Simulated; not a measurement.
# RbTiSi4: from a guess to a relaxed structure, part 3 of 4

Aim: relax a trial structure of RbTiSi4 and see where it ends.

DFT PBE, scalar-relativistic, plane waves, PAW. Earlier steps stand in the parts before.

## 7. Coarse relaxation (after the kick)

input.yaml reads:

```yaml
crystal:
  lattice:
    - [3.7457093197, 0.0, 0.0]
    - [0.0, 9.6224029153, 0.0]
    - [-1.6579702099, 0.0, 7.3304026179]
  atoms:
    - { symbol: Rb, position: [0.8735299042, 0.5, 0.9840528524] }
    - { symbol: Rb, position: [0.5007189971, 0.5, 0.4658281773] }
    - { symbol: Ti, position: [0.8896487088, 0.0, 0.1113574763] }
    - { symbol: Ti, position: [0.5388924285, 0.0, 0.4653233747] }
    - { symbol: Si, position: [0.6282087833, 0.1225130144, 0.8020379169] }
    - { symbol: Si, position: [0.9955957157, 0.1893090226, 0.358107337] }
    - { symbol: Si, position: [0.0639981574, 0.2238053844, 0.6695361309] }
    - { symbol: Si, position: [0.4117986906, 0.1957829351, 0.1546943691] }
    - { symbol: Si, position: [0.6282087833, 0.8774869856, 0.8020379169] }
    - { symbol: Si, position: [0.9955957157, 0.8106909774, 0.358107337] }
    - { symbol: Si, position: [0.0639981574, 0.7761946156, 0.6695361309] }
    - { symbol: Si, position: [0.4117986906, 0.8042170649, 0.1546943691] }
basis:
  ecutwfc: 420
kpoints:
  mp_grid: { grid: [6, 2, 4] }
hamiltonian:
  xc: pbe
scf:
  occupations: { method: gaussian, width: 0.1 }
  lower_state_search: "off"
output:
  forces: true
  stress: true
  eigenvalues: true
relax:
  adjacent_minimum: "off"
  f_tol: 0.04
  max_steps: 70
  cell: { stress_tol: 0.4 }
```

Run with:

```console
> dft run input.yaml --threads 1 --pin off --max-ram 2048MiB --backend cpu --events-out ev --progress --plain --runs-dir out
```

Log:

```text
Warning: RAYON_NUM_THREADS=1 ignored (pool sized by the plan → 1); use --threads N
Engine: dft, x86_64-unknown-linux-gnu
Pseudopotentials: kind: paw
Pseudopotential: Rb, paw, valence charge 9, recommended cutoff 420 eV (normal), Rb.paw
Pseudopotential: Ti, paw, valence charge 12, recommended cutoff 420 eV (normal), Ti.paw
Pseudopotential: Si, paw, valence charge 4, recommended cutoff 420 eV (normal), Si.paw
Functional definition: PBE
  parameter kappa = 0.804
  parameter beta = 0.06672455060314922
  exchange = pbe_x(kappa = kappa, mu = beta*pi^2/3)
  correlation = pbe_c(beta = beta)
Crystal: 12 atoms, lattice volume = 264.208 Å³
Basis set: ecut = 420 eV, 5189 PW (Γ), exchange–correlation on 54×144×108 points (8 copies of the dense FFT grid, shifted against one another)
Bands: 49, of which v1, the nominal top of the filled ones, is band 37 counted from 1 (36 counted from 0)
Symmetry: 2 space group operations
Space group: Pm (ITA 6), of the structure as read, at distance tolerance 6.4e-5 Å
k-points: 28 of 48 (time reversal used)
Non-local potential: Rb, projectors of the file, l = 0: 3, l = 1: 2, l = 2: 2
Non-local potential: Ti, projectors of the file, l = 0: 3, l = 1: 2, l = 2: 3, l = 3: 1
Non-local potential: Si, projectors of the file, l = 0: 2, l = 1: 2, l = 2: 2
PAW form: soft (Blöchl's): semilocal exchange-correlation on the pseudo side does not see the compensation charge
PAW one-centre angular grid: Rb, 110 points (default); XC on 64 Gauss nodes
PAW one-centre angular grid: Ti, 590 points (default); XC on 64 Gauss nodes
PAW one-centre angular grid: Si, 110 points (default); XC on 64 Gauss nodes
Initial density: superposition of atomic densities (neutral atoms: chi_scale 0, normalization atom), corrected by the library's trained network
Initial wavefunctions: pseudopotential atomic-orbital guess
Functional: x = pbe(κ = 0.804, μ = 0.2195149727645171), c = pbe(β = 0.06672455060314922)
SCF iter   1: F=—  HF=-16621.114344 eV  |F-HF|=—  |Δ(HF+E_count)|=         —  Δρ=4.85e-3  dr2=1.03e-1  ethr=1.77e-3  ⟨swp⟩=8.8  Hψ=6848  notcnv=0
preconditioner: auto → Kerker (q_TF=auto, 2.207 Å⁻¹)  [metal: Δε(μ)=0.057 eV  Ē_g=7.801 eV  σ=0.100 eV  W_gap=0.31  n_scr=58 (ndim 8)  ℏωp=16.8 eV  f_vac=0.000  D(μ)=5.32/eV (n_scr^D=32)]
SCF iter   2: F=—  HF=-16621.110671 eV  |F-HF|=—  |Δ(HF+E_count)|=   3.67e-3  Δρ=2.58e-3  dr2=2.92e-2  ethr=1.39e-4  ⟨swp⟩=1.0  Hψ=1596  notcnv=0
SCF iter   3: F=—  HF=-16621.109050 eV  |F-HF|=—  |Δ(HF+E_count)|=   1.62e-3  Δρ=4.70e-4  dr2=2.48e-3  ethr=3.95e-5  ⟨swp⟩=2.0  Hψ=1349  notcnv=0
SCF iter   4: F=—  HF=-16621.108824 eV  |F-HF|=—  |Δ(HF+E_count)|=   2.26e-4  Δρ=2.01e-4  dr2=7.99e-4  ethr=3.35e-6  ⟨swp⟩=2.1  Hψ=1507  notcnv=0
SCF iter   5: F=—  HF=-16621.108720 eV  |F-HF|=—  |Δ(HF+E_count)|=   1.04e-4  Δρ=8.55e-5  dr2=9.80e-5  ethr=1.08e-6  ⟨swp⟩=2.0  Hψ=1505  notcnv=0
SCF iter   6: F=—  HF=-16621.108505 eV  |F-HF|=—  |Δ(HF+E_count)|=   2.15e-4  Δρ=3.68e-5  dr2=1.27e-5  ethr=1.32e-7  ⟨swp⟩=2.1  Hψ=1590  notcnv=0
SCF iter   7: F=—  HF=-16621.108504 eV  |F-HF|=—  |Δ(HF+E_count)|=   1.22e-6  Δρ=1.36e-5  dr2=9.72e-7  ethr=1.71e-8  ⟨swp⟩=2.4  Hψ=1898  notcnv=0
SCF iter   8: F=—  HF=-16621.108504 eV  |F-HF|=—  |Δ(HF+E_count)|=   8.97e-8  Δρ=5.09e-6  dr2=1.33e-7  ethr=1.31e-9  ⟨swp⟩=2.7  Hψ=2250  notcnv=0
SCF iter   9: F=-16621.108504 eV  HF=-16621.108504 eV  |F-HF|=5.22e-9  |Δ(HF+E_count)|=   1.27e-8  Δρ=1.58e-6  dr2=1.73e-8  ethr=1.35e-10  ⟨swp⟩=11.2  Hψ=6219  notcnv=0
SCF 1 converged in 9 iterations: F = -16621.108504 eV  dr2 = 1.73e-8
relax step   1: F+E_penalty+E_count = -16621.10850417 eV  Δ(F+E_penalty+E_count) = +0.000e0 eV  max|allowed force component| = 3.921e-1 eV/Å  Δτ_max = 0.0000 Å  P = +0.439 GPa  Ω = 264.208 Å³  (9 SCF iters, dr2 threshold 1.00e-7 eV, accepted)
Crystal: 12 atoms, lattice volume = 265.613 Å³
Basis set: ecut = 420 eV, 5197 PW (Γ), exchange–correlation on 54×144×108 points (8 copies of the dense FFT grid, shifted against one another)
Initial density: handed on by an earlier stage of this run
Initial wavefunctions: those handed on with the density
iter 1 solved again at ethr=6.35e-5 eV; its pass at ethr=3.10e-3 eV (dr2=4.70e-2 eV) is discarded
SCF iter   1: F=—  HF=-16621.254038 eV  |F-HF|=—  |Δ(HF+E_count)|=         —  Δρ=4.00e-3  dr2=4.76e-2  ethr=6.35e-5  ⟨swp⟩=1.1  Hψ=7997  notcnv=0
preconditioner: auto → Kerker (q_TF=auto, 2.205 Å⁻¹)  [metal: Δε(μ)=0.048 eV  Ē_g=7.772 eV  σ=0.100 eV  W_gap=0.27  n_scr=58 (ndim 8)  ℏωp=16.7 eV  f_vac=0.000  D(μ)=4.83/eV (n_scr^D=24)]
SCF iter   2: F=—  HF=-16621.250329 eV  |F-HF|=—  |Δ(HF+E_count)|=   3.71e-3  Δρ=2.38e-3  dr2=1.68e-2  ethr=6.35e-5  ⟨swp⟩=1.0  Hψ=1372  notcnv=0
SCF iter   3: F=—  HF=-16621.248357 eV  |F-HF|=—  |Δ(HF+E_count)|=   1.97e-3  Δρ=2.69e-4  dr2=4.19e-4  ethr=2.27e-5  ⟨swp⟩=2.3  Hψ=2139  notcnv=0
SCF iter   4: F=—  HF=-16621.248141 eV  |F-HF|=—  |Δ(HF+E_count)|=   2.15e-4  Δρ=1.05e-4  dr2=8.73e-5  ethr=5.66e-7  ⟨swp⟩=2.1  Hψ=1923  notcnv=0
SCF iter   5: F=—  HF=-16621.248142 eV  |F-HF|=—  |Δ(HF+E_count)|=   4.32e-7  Δρ=3.73e-5  dr2=1.39e-5  ethr=1.18e-7  ⟨swp⟩=2.8  Hψ=2176  notcnv=0
SCF iter   6: F=—  HF=-16621.248141 eV  |F-HF|=—  |Δ(HF+E_count)|=   1.04e-6  Δρ=1.35e-5  dr2=2.02e-6  ethr=1.88e-8  ⟨swp⟩=2.0  Hψ=2105  notcnv=0
SCF iter   7: F=-16621.248140 eV  HF=-16621.248140 eV  |F-HF|=1.49e-7  |Δ(HF+E_count)|=   3.25e-7  Δρ=6.21e-6  dr2=2.82e-7  ethr=1.62e-9  ⟨swp⟩=8.0  Hψ=5830  notcnv=0
SCF 2 converged in 7 iterations: F = -16621.248140 eV  dr2 = 2.82e-7
relax step   2: F+E_penalty+E_count = -16621.24814010 eV  Δ(F+E_penalty+E_count) = -1.396e-1 eV  max|allowed force component| = 2.048e-1 eV/Å  Δτ_max = 0.0944 Å  P = -0.244 GPa  Ω = 265.613 Å³  energy of the carried Pulay correction = -1.310e-4 eV  (7 SCF iters, dr2 threshold 1.20e-6 eV, accepted)
Crystal: 12 atoms, lattice volume = 266.303 Å³
Basis set: ecut = 420 eV, 5215 PW (Γ), exchange–correlation on 54×144×108 points (8 copies of the dense FFT grid, shifted against one another)
iter 1 solved again at ethr=1.25e-4 eV; its pass at ethr=3.10e-3 eV (dr2=9.24e-2 eV) is discarded
SCF iter   1: F=—  HF=-16621.328922 eV  |F-HF|=—  |Δ(HF+E_count)|=         —  Δρ=6.59e-3  dr2=9.39e-2  ethr=1.25e-4  ⟨swp⟩=1.2  Hψ=7661  notcnv=0
preconditioner: auto → Kerker (q_TF=auto, 2.204 Å⁻¹)  [metal: Δε(μ)=0.046 eV  Ē_g=7.750 eV  σ=0.100 eV  W_gap=0.25  n_scr=58 (ndim 8)  ℏωp=16.7 eV  f_vac=0.000  D(μ)=5.29/eV (n_scr^D=32)]
SCF iter   2: F=—  HF=-16621.323171 eV  |F-HF|=—  |Δ(HF+E_count)|=   5.75e-3  Δρ=3.94e-3  dr2=3.55e-2  ethr=1.25e-4  ⟨swp⟩=1.0  Hψ=1372  notcnv=0
SCF iter   3: F=—  HF=-16621.320096 eV  |F-HF|=—  |Δ(HF+E_count)|=   3.08e-3  Δρ=3.58e-4  dr2=7.01e-4  ethr=4.79e-5  ⟨swp⟩=2.3  Hψ=1698  notcnv=0
SCF iter   4: F=—  HF=-16621.319932 eV  |F-HF|=—  |Δ(HF+E_count)|=   1.64e-4  Δρ=1.48e-4  dr2=1.71e-4  ethr=9.47e-7  ⟨swp⟩=2.2  Hψ=1859  notcnv=0
SCF iter   5: F=—  HF=-16621.319938 eV  |F-HF|=—  |Δ(HF+E_count)|=   5.80e-6  Δρ=5.22e-5  dr2=3.03e-5  ethr=2.32e-7  ⟨swp⟩=2.7  Hψ=2310  notcnv=0
SCF iter   6: F=—  HF=-16621.319936 eV  |F-HF|=—  |Δ(HF+E_count)|=   1.98e-6  Δρ=2.09e-5  dr2=4.89e-6  ethr=4.09e-8  ⟨swp⟩=2.0  Hψ=2097  notcnv=0
SCF iter   7: F=-16621.319935 eV  HF=-16621.319935 eV  |F-HF|=3.25e-7  |Δ(HF+E_count)|=   6.94e-7  Δρ=9.39e-6  dr2=6.42e-7  ethr=1.62e-9  ⟨swp⟩=8.9  Hψ=6158  notcnv=0
SCF 3 converged in 7 iterations: F = -16621.319935 eV  dr2 = 6.42e-7
relax step   3: F+E_penalty+E_count = -16621.31993486 eV  Δ(F+E_penalty+E_count) = -7.179e-2 eV  max|allowed force component| = 9.063e-2 eV/Å  Δτ_max = 0.1586 Å  P = -0.391 GPa  Ω = 266.303 Å³  energy of the carried Pulay correction = -1.950e-4 eV  (7 SCF iters, dr2 threshold 1.20e-6 eV, accepted)
[... 12 lines left out ...]
relax step   4: F+E_penalty+E_count = -16621.31079349 eV  Δ(F+E_penalty+E_count) = +9.141e-3 eV  max|allowed force component| = 1.236e-1 eV/Å  Δτ_max = 0.1250 Å  P = +0.623 GPa  Ω = 262.845 Å³  energy of the carried Pulay correction = +1.277e-4 eV  (7 SCF iters, dr2 threshold 1.20e-6 eV, rejected (line search))
[... 14 lines left out ...]
relax step   5: F+E_penalty+E_count = -16621.33045604 eV  Δ(F+E_penalty+E_count) = -1.052e-2 eV  max|allowed force component| = 2.274e-2 eV/Å  Δτ_max = 0.0611 Å  P = +0.012 GPa  Ω = 264.639 Å³  energy of the carried Pulay correction = -4.022e-5 eV  (9 SCF iters, accepted)
[... 13 lines left out ...]
relax step   6: F+E_penalty+E_count = -16621.33086848 eV  Δ(F+E_penalty+E_count) = -4.124e-4 eV  max|allowed force component| = 2.414e-2 eV/Å  Δτ_max = 0.0424 Å  P = +0.009 GPa  Ω = 265.253 Å³  energy of the carried Pulay correction = -9.745e-5 eV  (8 SCF iters, accepted)
Basis set: ecut = 420 eV, 5177 PW (Γ), exchange–correlation on 50×128×108 points (8 copies of the dense FFT grid, shifted against one another)
Initial wavefunctions: pseudopotential atomic-orbital guess (no wavefunctions were taken with the density)
iter 1 solved again at ethr=6.65e-7 eV; its pass at ethr=3.10e-3 eV (dr2=4.92e-4 eV) is discarded
SCF iter   1: F=—  HF=-16621.331286 eV  |F-HF|=—  |Δ(HF+E_count)|=         —  Δρ=8.03e-5  dr2=5.35e-7  ethr=6.65e-7  ⟨swp⟩=3.0  Hψ=9929  notcnv=0
eigensolver tolerance schedule: the retry pair's looser diagonalisation over-reported the residual by 918.56 of it (diagonalisation noise at 0.25 of the residual, at the tolerance the schedule requests for it); recorded, not acted on — ethr = c·dr2/N_el stays at c = 1.0e-1
preconditioner: auto → Kerker (q_TF=auto, 2.205 Å⁻¹)  [metal: Δε(μ)=0.045 eV  Ē_g=7.783 eV  σ=0.100 eV  W_gap=0.25  n_scr=62 (ndim 8)  ℏωp=16.8 eV  f_vac=0.000  D(μ)=5.12/eV (n_scr^D=32)]
SCF iter   2: F=—  HF=-16621.331475 eV  |F-HF|=—  |Δ(HF+E_count)|=   1.88e-4  Δρ=4.09e-5  dr2=1.51e-7  ethr=7.23e-10  ⟨swp⟩=3.0  Hψ=2556  notcnv=0
iter 3 did not close the SCF: its close was put off for the readings that it lacked (scf_convergence_deferred on its scf_iter line)
SCF iter   3: F=-16621.331506 eV  HF=-16621.331506 eV  |F-HF|=6.97e-8  |Δ(HF+E_count)|=   3.15e-5  Δρ=2.27e-6  dr2=2.54e-9  ethr=2.04e-10  ⟨swp⟩=2.0  Hψ=2111  notcnv=0
iter 4 did not close the SCF: its close was put off for the readings that it lacked (scf_convergence_deferred on its scf_iter line)
SCF iter   4: F=-16621.331506 eV  HF=-16621.331506 eV  |F-HF|=1.27e-10  |Δ(HF+E_count)|=   7.04e-8  Δρ=4.56e-7  dr2=6.72e-10  ethr=3.43e-12  ⟨swp⟩=2.6  Hψ=2279  notcnv=0
iter 5 did not close the SCF: its close was put off for the readings that it lacked (scf_convergence_deferred on its scf_iter line)
SCF iter   5: F=-16621.331506 eV  HF=-16621.331506 eV  |F-HF|=6.18e-11  |Δ(HF+E_count)|=  4.26e-10  Δρ=8.75e-8  dr2=9.47e-11  ethr=1.00e-12  ⟨swp⟩=2.4  Hψ=1940  notcnv=0
SCF iter   6: F=-16621.331506 eV  HF=-16621.331506 eV  |F-HF|=1.46e-11  |Δ(HF+E_count)|=  1.82e-11  Δρ=6.41e-8  dr2=2.91e-11  ethr=1.00e-12  ⟨swp⟩=4.2  Hψ=3838  notcnv=0
SCF 7 converged in 6 iterations: F = -16621.331506 eV  dr2 = 2.91e-11
relax step   7: F+E_penalty+E_count = -16621.33150624 eV  Δ(F+E_penalty+E_count) = -6.378e-4 eV  max|allowed force component| = 2.411e-2 eV/Å  Δτ_max = 0.0000 Å  P = +0.014 GPa  Ω = 265.253 Å³  stress off target by 1.03e-1 GPa  SCF on the basis re-selected at this cell (its energy is not comparable with the rows above)  (6 SCF iters)
basis re-selected at this cell: Δ(F+E_penalty+E_count) = -6.378e-4 eV, ΔP = +0.005 GPa vs the last step (what re-selecting the basis moved, of the pressure what is left beyond the Pulay correction that the steps carried, after the strain that the cell walked since its last selection, with what the two solves' SCF thresholds leave and, on support functions, any second-order correction that the steps lacked; it is no measure of the basis error at this ecutwfc). The dense FFT grid was sized anew with the basis: this SCF ran on 25×64×54 points, the steps before it on 27×72×54, so part of this shift can come from that change (see relax.cell in the input reference). This SCF's stress stands 1.03e-1 GPa from its target on what of the cell is left free (relax.cell.stress_tol is 4.00e-1 GPa) and its largest allowed force component is 2.41e-2 eV/Å (relax.f_tol is 4.00e-2 eV/Å): within both
SCF converged after 6 iterations
Free energy (F): -16621.331506 eV
Harris-Foulkes:  -16621.331506 eV  (|F-HF|=1.46e-11)
Internal energy: -16621.305897 eV  (E = F + TS)
E sigma→0 (E₀):  -16621.318702 eV
Entropy (-TS):   -0.025609 eV (-2.134 meV/atom)
Fermi energy:    7.597337 eV
--- Per-component energies (eV) ---
  E_band       = -505.532209
  E_kinetic    = 1253.485195
  E_local      = -4654.511267  (includes V_loc(G=0)·N_el)
  E_nonlocal   = 570.837997
  E_hartree    = 1826.832481
  E_xc         = -899.675365
  E_vxc        = -894.435761  (∫ρ·V_xc dr)
  E_paw        = -11432.449798  (= ΣΔE_a)
  E_vpaw       = -434.573762  (= ΣTr[D̂ρ^β])
  E_aug_tail   = 0.000290  (compensation charges beyond the density's cutoff)
  E_ewald      = -3285.825429
  E_smearing   = -0.025609  (= −TS)
  E_closure    = 0.000000  (closes the sum)
  Σ components = -16621.331506   (vs F -16621.331506, Δ=0.00e0)
--- Forces (eV/Å), atoms counted from 1 ---
  atom   1  Rb     0.00413759    -0.00000000     0.00666760
  atom   2  Rb     0.01464994    -0.00000000     0.00155530
  atom   3  Ti     0.00379659    -0.00000000     0.00169218
  atom   4  Ti    -0.00586059    -0.00000000     0.01236333
  atom   5  Si    -0.00230851     0.00348344     0.00614489
  atom   6  Si    -0.00498427     0.01548283    -0.00234856
  atom   7  Si     0.00147580     0.02410556    -0.00387741
  atom   8  Si    -0.00254418     0.02054126    -0.01105895
  atom   9  Si    -0.00230851    -0.00348344     0.00614489
  atom  10  Si    -0.00498427    -0.01548283    -0.00234856
  atom  11  Si     0.00147580    -0.02410556    -0.00387741
  atom  12  Si    -0.00254418    -0.02054126    -0.01105895
  max |Σ_I F_I| component: 1.64e-6 eV/Å
--- Stress (GPa, compression-positive) ---
       -0.086975       0.000000       0.000164
        0.000000       0.027403      -0.000000
        0.000164      -0.000000       0.102891
  P = ⅓ Tr σ = 0.0144 GPa (0.144 kbar)
--- Band table (eV; the first three rows and the last of 28) ---
  k-point 0: bands = ["-49.5894", "-49.1942", "-25.9168", "-25.8654", "-25.7812", "-25.4998", "-25.4949", "-25.4814", "-20.3803", "-20.0027", "-4.7463", "-4.5797", "-4.3065", "-4.1867", "-4.0815", "-4.0226", "-3.8352", "-2.7753", "-2.4508", "-1.6828", "-0.2719", "1.1172", "2.0217", "3.6561", "4.7052", "5.0692", "5.0730", "5.2438", "5.3938", "5.6167", "5.6490", "5.7245", "6.1077", "6.1851", "6.5926", "6.8865", "7.5004", "8.0972", "8.2122", "8.2695", "8.5844", "8.9413", "9.1129", "9.2857", "9.3657", "9.5852", "9.9170", "9.9241", "10.2292"]
  k-point 1: bands = ["-49.5894", "-49.1942", "-25.9168", "-25.8654", "-25.7811", "-25.4998", "-25.4949", "-25.4816", "-20.3798", "-20.0033", "-4.6866", "-4.5484", "-4.3365", "-4.1880", "-4.1743", "-3.8880", "-3.8337", "-2.7593", "-2.7280", "-1.8391", "0.1409", "1.5340", "2.1632", "3.2129", "4.2284", "4.3288", "5.0096", "5.3135", "5.3629", "5.5739", "5.6352", "5.7936", "6.0872", "6.3785", "6.9683", "7.4861", "7.5725", "8.0038", "8.1086", "8.4486", "8.6347", "9.1398", "9.2268", "9.2308", "9.4756", "9.5888", "9.9529", "9.9691", "10.4248"]
  k-point 2: bands = ["-49.5894", "-49.1942", "-25.9168", "-25.8654", "-25.7809", "-25.4998", "-25.4949", "-25.4817", "-20.3794", "-20.0038", "-4.6034", "-4.5031", "-4.3806", "-4.2731", "-4.1893", "-3.8323", "-3.7038", "-3.0923", "-2.6662", "-1.9956", "0.5793", "2.1717", "2.3184", "2.9086", "3.4245", "3.6204", "4.9577", "5.3364", "5.4253", "5.5029", "5.6492", "5.8055", "6.5168", "6.6091", "6.9767", "7.4147", "7.7525", "7.9951", "8.3296", "8.7262", "8.7952", "8.9992", "9.0776", "9.3950", "9.4758", "9.5910", "9.8854", "10.1978", "10.2721"]
  k-point 27: bands = ["-49.5877", "-49.1926", "-25.9498", "-25.8612", "-25.7767", "-25.5288", "-25.4908", "-25.4816", "-20.3197", "-19.9412", "-4.9251", "-4.6615", "-4.4919", "-4.3607", "-4.0707", "-4.0688", "-1.8505", "-1.5310", "-1.4245", "-0.4640", "-0.2326", "0.0998", "0.5374", "0.7537", "3.0999", "3.4146", "3.7431", "4.4466", "4.7560", "4.8782", "5.5765", "5.6822", "5.8009", "5.9367", "6.1018", "6.5360", "7.0261", "7.4341", "7.9288", "8.3999", "8.9633", "8.9641", "9.1204", "9.2178", "9.2986", "9.7814", "10.1085", "10.3188", "10.4719"]
--- Relaxed structure (6 steps of the walk, 5 accepted, 1 SCFs on fresh bases) ---
  F+E_penalty+E_count = -16621.33150624 eV   max|allowed force component| = 2.411e-2 eV/Å   (the final SCF, on the basis selected at the relaxed cell)
  cell:  # Å, volume = 265.2527 Å³
    - [3.7236656434932334, 9.783856742239773e-18, -0.05495357256998834]
    - [2.5133880823124243e-17, 9.396017042681207, 5.026776164624836e-17]
    - [-1.755757844363807, 3.3963627254068916e-17, 7.60723901553631]
  atoms:
    - { symbol: Rb, position: [0.7766962637798789, 0.5, 0.9725228434655706] }
    - { symbol: Rb, position: [0.524499144628878, 0.5, 0.469902036428787] }
    - { symbol: Ti, position: [0.84693738759925, 3.7558261417966206e-20, 0.1097858581612429] }
    - { symbol: Ti, position: [0.5272488831011604, 3.755826141796587e-20, 0.46901609372242165] }
    - { symbol: Si, position: [0.6951025892499907, 0.12549404607390463, 0.8054206511470834] }
    - { symbol: Si, position: [0.9714606668739016, 0.19117885658248593, 0.35715314723550223] }
    - { symbol: Si, position: [0.1222374793307883, 0.2175369339708095, 0.6601656456759066] }
    - { symbol: Si, position: [0.3745047912907351, 0.20048736913602042, 0.16430383430249682] }
    - { symbol: Si, position: [0.6951025892499907, 0.8745059539260954, 0.8054206511470834] }
    - { symbol: Si, position: [0.9714606668739016, 0.808821143417514, 0.35715314723550223] }
    - { symbol: Si, position: [0.12223747933078835, 0.7824630660291906, 0.6601656456759067] }
    - { symbol: Si, position: [0.3745047912907351, 0.7995126308639796, 0.16430383430249682] }
```

It took 2.2 min on 1 thread of Intel Xeon 6975P-C (Granite Rapids), shared host; peak memory 0.69 GiB.

Step by step:

```csv
step,energy from step 1 (eV/cell),largest force component (eV/Å),pressure (GPa),volume (Å³)
1,0.0000,0.3921,0.44,264.21
2,-0.1396,0.2048,-0.24,265.61
3,-0.2114,0.0906,-0.39,266.30
4,-0.2023,0.1236,0.62,262.84
5,-0.2220,0.0227,0.01,264.64
6,-0.2224,0.0241,0.01,265.25
7,-0.2230,0.0241,0.01,265.25
```

Step 1 is the start. Step 7 repeats the geometry before it on a plane-wave basis chosen anew for that cell, so its energy need not be comparable with the rows above. Step 4 was tried and not accepted.

|  | before | after | change |
| --- | --- | --- | --- |
| a (Å) | 3.746 | 3.724 | -0.6 % |
| b (Å) | 9.622 | 9.396 | -2.4 % |
| c (Å) | 7.516 | 7.807 | +3.9 % |
| β (°) | 102.74 | 103.84 | +1.1 % |
| volume (Å³/atom) | 22.02 | 22.10 | +0.4 % |
| shortest distance (Å) | 2.307 | 2.310 | +0.1 % |
| space group (0.01 Å) | Pm | Pm | same |

The run keeps the 2 symmetry operations of the start, so it could not have lowered the symmetry.

[end of part 3 of 4]
